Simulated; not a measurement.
# TmO4: one candidate of a structure search

The task: take a trial cell of TmO4 to zero force and stress.

Program: an electronic-structure code. Level of theory: DFT PBE, scalar-relativistic, plane waves, PAW; 4f electrons in the core of a trivalent norm-conserving potential. These are calculated values, not measurements.

## Step 1: The starting structure

The structure is tetragonal, space group I4/mmm (No. 139). The conventional cell has a = 4.035 Å, b = 4.035 Å, c = 8.031 Å, α = 90.00°, β = 90.00°, γ = 90.00°. Tm (site symmetry 4/mmm) is surrounded by 6 O at 1.83 to 2.02 Å. Around O (site symmetry mmm) lie 2 Tm at 2.02 Å. O (site symmetry 4mm) is surrounded by 1 Tm at 1.83 Å.

Coordinates:

```
CELL_PARAMETERS angstrom
-2.01766 2.01766 4.01554
2.01766 -2.01766 4.01554
2.01766 2.01766 -4.01554
ATOMIC_POSITIONS crystal
Tm 0.00000 0.00000 0.00000
O 0.50000 0.00000 0.50000
O 0.00000 0.50000 0.50000
O 0.22770 0.22770 0.00000
O 0.77230 0.77230 0.00000
```

The cell is invented: species swapped into a database cell of NbF4 (I4/mmm, No. 139), with Tm on the Nb sites and O on the F sites. Lengths come from tabulated atomic sizes and are only a guess.

## Step 2: A first look at the guess

The input, input.yaml:

```yaml
crystal:
  lattice:
    - [-2.01766494, 2.01766494, 4.01553622]
    - [2.01766494, -2.01766494, 4.01553622]
    - [2.01766494, 2.01766494, -4.01553622]
  atoms:
    - { symbol: Tm, position: [0.0, 0.0, 0.0] }
    - { symbol: O, position: [0.5, 0.0, 0.5] }
    - { symbol: O, position: [0.0, 0.5, 0.5] }
    - { symbol: O, position: [0.2277, 0.2277, 0.0] }
    - { symbol: O, position: [0.7723, 0.7723, 0.0] }
basis:
  ecutwfc: 690
kpoints:
  mp_grid: { grid: [6, 6, 6] }
hamiltonian:
  xc: pbe
  pseudopotentials:
    kind: paw
    paw: { Tm: "pseudopotentials/pbe/nc/lanthanide_3plus/Tm.nc.paw" }
scf:
  occupations: { method: gaussian, width: 0.1 }
  lower_state_search: "off"
output:
  forces: true
  stress: true
  eigenvalues: true
```

Command:

```bash
$ dft run input.yaml --threads 1 --pin off --max-ram 2560MiB --backend cpu --events-out ev --progress --plain --runs-dir out
```

The program printed, cut to the lines that bear on the results:

```text
Warning: RAYON_NUM_THREADS=1 ignored (pool sized by the plan → 1); use --threads N
Tm: read from a norm-conserving record beside PAW files; such a site has no one-centre terms, and under a hybrid no exact exchange with its core (scaled_semilocal), whatever hamiltonian.pseudopotentials.frozen_core_exchange says
[...]
Pseudopotentials: kind: paw
Pseudopotential: Tm, nc, valence charge 11, recommended cutoff 680.284656 eV (normal), <dir>
Pseudopotential: O, paw, valence charge 6, recommended cutoff 420 eV (normal), O.paw
Functional definition: PBE
[...]
Crystal: 5 atoms, lattice volume = 65.389 Å³
Basis set: ecut = 690 eV, 2705 PW (Γ), exchange–correlation on 90×90×90 points (8 copies of the dense FFT grid, shifted against one another)
[...]
SCF converged after 11 iterations
Free energy (F): -3506.261973 eV
[...]
E sigma→0 (E₀):  -3506.244073 eV
Entropy (-TS):   -0.035799 eV (-7.160 meV/atom)
Fermi energy:    3.453667 eV
[...]
--- Forces (eV/Å), atoms counted from 1 ---
  atom   1  Tm    -0.00000000     0.00000000     0.00000000
  atom   2  O      0.00000000     0.00000000    -0.00000000
  atom   3  O      0.00000000    -0.00000000    -0.00000000
  atom   4  O     -0.00000000     0.00000000     2.96880947
  atom   5  O      0.00000000     0.00000000    -2.96880947
[...]
--- Stress (GPa, compression-positive) ---
       22.704799       0.000000       0.000000
        0.000000      22.704799      -0.000000
        0.000000       0.000000      26.138772
  P = ⅓ Tr σ = 23.8495 GPa (238.495 kbar)
--- Band table (eV; the first three rows and the last of 30) ---
[... band rows left out ...]
[...]
```

Run time: 7.4 s. Hardware: 1 thread of Intel Xeon at 2.70GHz, shared host; peak memory 0.41 GiB.

The probe gives pressure 23.8 GPa, largest force 2.97 eV/Å, gap on this mesh none (metal). A cheap, loose relaxation comes first.

[end of part 1 of 3]
